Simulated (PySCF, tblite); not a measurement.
# C2H9B2N: geometry, infrared bands, NMR shifts and spin-spin couplings, part 2 of 2

tblite 0.8.0 and PySCF 2.14.0. Atoms count from 0. The steps go on from the part before.

## (5) Indirect couplings: B3LYP/pcJ-1

The job: settings as JSON, then the geometry in Å.

```
{"job": {"kind": "j", "xc": "B3LYP", "basis": "pcJ-1"}, "charge": 0, "multiplicity": 1}
C     -1.412353    -0.999410    -0.545421
B     -0.258871    -0.100177     0.068325
C     -0.745316     1.080955     1.009963
B      1.349693    -0.407258    -0.218397
N      2.092936     0.221902    -1.206859
H     -2.358634    -0.474936    -0.669085
H     -1.601823    -1.811897     0.157951
H     -1.158125    -1.470352    -1.493168
H      0.014635     1.454419     1.693033
H     -1.034065     1.920032     0.374501
H     -1.628507     0.826297     1.593926
H      1.954224    -1.195062     0.425572
H      3.067428     0.039878    -1.384644
H      1.718100     0.915137    -1.832842
```

Level: B3LYP/pcJ-1 indirect spin-spin coupling, non-relativistic, gas phase.

Output:

```text
coarse grid: 10992 points
cycle   1  E = -186.0217678609  dE =  1.935e-01  |g| = 5.974e-01  |ddm| = 2.831e+00
cycle   2  E = -185.9897943358  dE =  3.197e-02  |g| = 7.101e-01  |ddm| = 1.079e+00
cycle   3  E = -186.1133886045  dE = -1.236e-01  |g| = 7.048e-02  |ddm| = 5.929e-01
cycle   4  E = -186.1142239211  dE = -8.353e-04  |g| = 4.136e-02  |ddm| = 7.675e-02
cycle   5  E = -186.1145977484  dE = -3.738e-04  |g| = 8.165e-03  |ddm| = 2.743e-02
cycle   6  E = -186.1146146154  dE = -1.687e-05  |g| = 9.837e-04  |ddm| = 7.666e-03
cycle   7  E = -186.1146148544  dE = -2.389e-07  |g| = 2.966e-04  |ddm| = 1.297e-03
final grid: 104176 points
cycle   8  E = -186.1463328348  dE = -8.066e-05  |g| = 7.771e-03  |ddm| = 1.768e-02
cycle   9  E = -186.1463221940  dE =  1.064e-05  |g| = 1.046e-02  |ddm| = 1.122e-02
cycle  10  E = -186.1463459163  dE = -2.372e-05  |g| = 1.038e-03  |ddm| = 6.387e-03
cycle  11  E = -186.1463460964  dE = -1.801e-07  |g| = 5.596e-04  |ddm| = 1.035e-03
cycle  12  E = -186.1463461670  dE = -7.065e-08  |g| = 5.545e-05  |ddm| = 3.658e-04
cycle  13  E = -186.1463461679  dE = -8.626e-10  |g| = 1.045e-05  |ddm| = 6.785e-05
converged SCF energy = -186.1463461679

Indirect spin-spin couplings (Hz)
  i      j    bonds     total        FC       PSO       DSO        SD
  0 C    1 B    1     41.891    43.639    -2.266     0.173     0.345
  0 C    2 C    2      2.040     2.286    -0.243    -0.003         -
  0 C    3 B    2      6.431     6.575    -0.067     0.014    -0.090
  0 C    4 N    3     -0.265    -0.243    -0.046     0.009     0.015
  0 C    5 H    1    126.404   124.215     1.661     0.528         -
  0 C    6 H    1    115.343   112.842     1.964     0.536         -
  0 C    7 H    1    125.369   123.164     1.692     0.513         -
  0 C    8 H    3     10.232    10.308     0.288    -0.364         -
  0 C    9 H    3     -0.214    -0.147     0.045    -0.112         -
  0 C   10 H    3      5.385     5.448    -0.093     0.030         -
  0 C   11 H    3     -0.742    -0.727     0.096    -0.111         -
  0 C   12 H    4     -0.279    -0.270     0.280    -0.289         -
  0 C   13 H    4     -0.336    -0.343     0.056    -0.049         -
  1 B    2 C    1     41.647    43.358    -2.242     0.173     0.357
  1 B    3 B    1     78.083    78.443    -1.121     0.267     0.494
  1 B    4 N    2     -2.226    -2.303     0.052     0.001     0.024
  1 B    5 H    2     -4.956    -4.490    -0.206    -0.315     0.055
  1 B    6 H    2     -3.968    -4.210     0.139    -0.178     0.281
  1 B    7 H    2     -3.095    -2.511    -0.323    -0.305     0.044
  1 B    8 H    2     -3.636    -3.004    -0.359    -0.309     0.035
  1 B    9 H    2     -3.350    -3.573     0.130    -0.182     0.275
  1 B   10 H    2     -5.024    -4.638    -0.153    -0.303     0.069
  1 B   11 H    2      7.646     7.621     0.067    -0.105     0.063
  1 B   12 H    3      9.502     9.460     0.600    -0.589     0.031
  1 B   13 H    3      4.577     4.489     0.058     0.046    -0.015
  2 C    3 B    2      6.356     6.482    -0.038     0.013    -0.100
  2 C    4 N    3     -0.135    -0.132    -0.021     0.007     0.011
  2 C    5 H    3      6.572     6.631    -0.102     0.042         -
  2 C    6 H    3     -0.441    -0.382     0.081    -0.141         -
  2 C    7 H    3      9.072     9.147     0.280    -0.355         -
  2 C    8 H    1    126.197   124.036     1.652     0.509         -
  2 C    9 H    1    115.724   113.202     1.979     0.543         -
  2 C   10 H    1    125.665   123.467     1.671     0.528         -
  2 C   11 H    3     -0.671    -0.647     0.110    -0.133         -
  2 C   12 H    4     -0.405    -0.391     0.280    -0.294         -
  2 C   13 H    4     -0.338    -0.356     0.037    -0.018         -
  3 B    4 N    1    -25.895   -28.848     3.386    -0.062    -0.371
  3 B    5 H    3      5.933     5.909     0.368    -0.361     0.018
  3 B    6 H    3     -0.864    -0.825     0.064    -0.083    -0.020
  3 B    7 H    3      2.488     2.429    -0.046     0.110    -0.005
  3 B    8 H    3      3.586     3.516    -0.069     0.136     0.004
  3 B    9 H    3     -0.331    -0.302     0.161    -0.169    -0.021
  3 B   10 H    3      3.412     3.391     0.340    -0.329     0.011
  3 B   11 H    1    110.848   111.108    -1.249     0.767     0.223
  3 B   12 H    2     -2.232    -0.809    -0.206    -1.100    -0.116
  3 B   13 H    2      2.052     3.501    -0.272    -1.055    -0.122
  4 N    5 H    4     -0.887    -0.901    -0.079     0.080     0.013
  4 N    6 H    4     -0.251    -0.270    -0.078     0.087     0.011
  4 N    7 H    4      0.248     0.268     0.011    -0.004    -0.027
  4 N    8 H    4     -0.327    -0.300    -0.016     0.016    -0.027
  4 N    9 H    4     -0.863    -0.893    -0.005     0.018     0.017
  4 N   10 H    4      0.634     0.612    -0.097     0.107     0.011
  4 N   11 H    2      0.624    -0.004     0.538     0.099    -0.009
  4 N   12 H    1    -85.554   -82.329    -2.634    -0.207    -0.384
  4 N   13 H    1    -84.072   -80.741    -2.731    -0.216    -0.383
  5 H    6 H    2    -18.435   -18.613     2.800    -2.623         -
  5 H    7 H    2     -9.384    -9.522     2.956    -2.818         -
  5 H    8 H    4      0.567     0.642     1.409    -1.484         -
  5 H   10 H    4      0.719     0.728    -0.739     0.730         -
  5 H   11 H    4     -1.801    -1.741     1.203    -1.263         -
  5 H   12 H    5      0.891     0.974     1.173    -1.256         -
  6 H    7 H    2    -18.464   -18.638     2.817    -2.643         -
  6 H    8 H    4      0.830     0.928     1.041    -1.139         -
  6 H    9 H    4      5.356     5.456     1.289    -1.389         -
  6 H   10 H    4      0.552     0.590    -0.271     0.233         -
  6 H   11 H    4      3.034     3.050     0.073    -0.089         -
  6 H   12 H    5     -0.313    -0.229     1.025    -1.109         -
  7 H    9 H    4      1.089     1.186     0.948    -1.044         -
  7 H   10 H    4      0.865     0.944     1.407    -1.487         -
  7 H   11 H    4      1.509     1.525     0.388    -0.404         -
  7 H   12 H    5     -0.262    -0.195     0.752    -0.819         -
  8 H    9 H    2    -17.218   -17.392     2.842    -2.667         -
  8 H   10 H    2     -9.927   -10.060     2.949    -2.817         -
  8 H   11 H    4     -0.704    -0.707     0.081    -0.078         -
  8 H   12 H    5      0.430     0.500     0.773    -0.843         -
  9 H   10 H    2    -19.094   -19.279     2.778    -2.593         -
  9 H   11 H    4      1.094     1.158     1.110    -1.175         -
  9 H   12 H    5      0.356     0.439     1.012    -1.095         -
 10 H   11 H    4      3.326     3.377     0.793    -0.844         -
 10 H   12 H    5     -0.756    -0.671     1.225    -1.310         -
 11 H   12 H    3     13.417    13.838     0.250    -0.671         -
 11 H   13 H    3     17.063    17.455     2.950    -3.342         -
 12 H   13 H    2     -1.217    -1.908     6.180    -5.489         -
```

Wall time 55 s (1 thread of Arm Neoverse N1, shared host); peak memory 0.92 GiB.

A choice of the couplings up to four bonds, sorted by the number of bonds, with means over like pairs; isotopes 11B, 13C, 1H, 15N:

| pair | bonds | J (Hz) | Fermi contact (Hz) |
| --- | --- | --- | --- |
| C0–H5 | 1 | 122.5 | 120.2 |
| B3–H11 | 1 | 110.8 | 111.1 |
| N4–H12 | 1 | -84.8 | -81.5 |
| B1–B3 | 1 | 78.1 | 78.4 |
| C0–B1 | 1 | 41.8 | 43.5 |
| B3–N4 | 1 | -25.9 | -28.8 |
| H5–H6 | 2 | -15.4 | -15.6 |
| B1–H11 | 2 | 7.6 | 7.6 |
| C0–B3 | 2 | 6.4 | 6.5 |
| B1–H5 | 2 | -4.0 | -3.7 |
| B1–N4 | 2 | -2.2 | -2.3 |
| C0–C2 | 2 | 2.0 | 2.3 |
| H12–H13 | 2 | -1.2 | -1.9 |
| H11–H12 | 3 | 15.2 | 15.6 |
| B1–H12 | 3 | 7.0 | 7.0 |
| C0–H8 | 3 | 5.1 | 5.2 |
| B3–H5 | 3 | 2.4 | 2.4 |
| H5–H8 | 4 | 1.1 | 1.2 |
| H5–H11 | 4 | 1.1 | 1.1 |

The spin-dipole term was solved for some atoms only; pairs without it lack that part.

Quadrupole couplings from the field gradients of the same density:

| atom | isotope | eQq/h (MHz) | η |
| --- | --- | --- | --- |
| B1 | 11B | 5.796 | 0.19 |
| B3 | 11B | 4.212 | 0.35 |
| N4 | 14N | -2.934 | 0.73 |

## (6) Results

The summary covers parts 1 to 2.

| quantity | value |
| --- | --- |
| strongest single infrared mode (GFN2-xTB) | 624 cm⁻¹, 202 km/mol |
| zero-point energy (GFN2-xTB) | 72.1 kcal/mol |
| 13C shifts against TMS (PBE0/pcSseg-1, means over atoms taken as alike) | 18.3 ppm |
| 1H shifts against TMS (PBE0/pcSseg-1, means over atoms taken as alike) | 5.91, 4.22, 1.04 ppm |
| 11B shifts against BF3·OEt2 (PBE0/pcSseg-1) | 102.6, 47.7 ppm |
| 15N shifts against NH3 (PBE0/pcSseg-1) | 115.2 ppm |
| surface potential, least and greatest | -0.62 V and 1.61 V |
| largest coupling of the table (B3LYP/pcJ-1) | 1J(C,H) C0–H5, 122.5 Hz |

The optimisation took 109 steps and gained 1.055 eV; among the close pairs (by a distance rule), B3–N4 changed most, from 1.518 to 1.388 Å. No mode is imaginary among the 36: a minimum at this level. The strongest single mode, at 624 cm⁻¹, is spread over several atoms, H13, H12, N4 among them. GFN2-xTB is a fitted tight-binding method: band positions and strengths are rough. Its intensities can rank the bands wrongly. At PBE0/pcSseg-1: The widest tensor belongs to B1: span 223 ppm, with a paramagnetic part of -193 ppm. At PBE0/pcSseg-1, counted by nearest atom on the grid, the HOMO lies on B1, B3 about 28 % each; H11 13 %, the LUMO on B1 54 %; 4 H atoms about 6 % each. Of the pairs tabulated at B3LYP/pcJ-1, C0–H5 (mean over like pairs) couples most strongly (122.5 Hz; Fermi contact 120.2 Hz). Couplings across rotatable bonds belong to this one conformer; where others are populated, the observed values are averages.
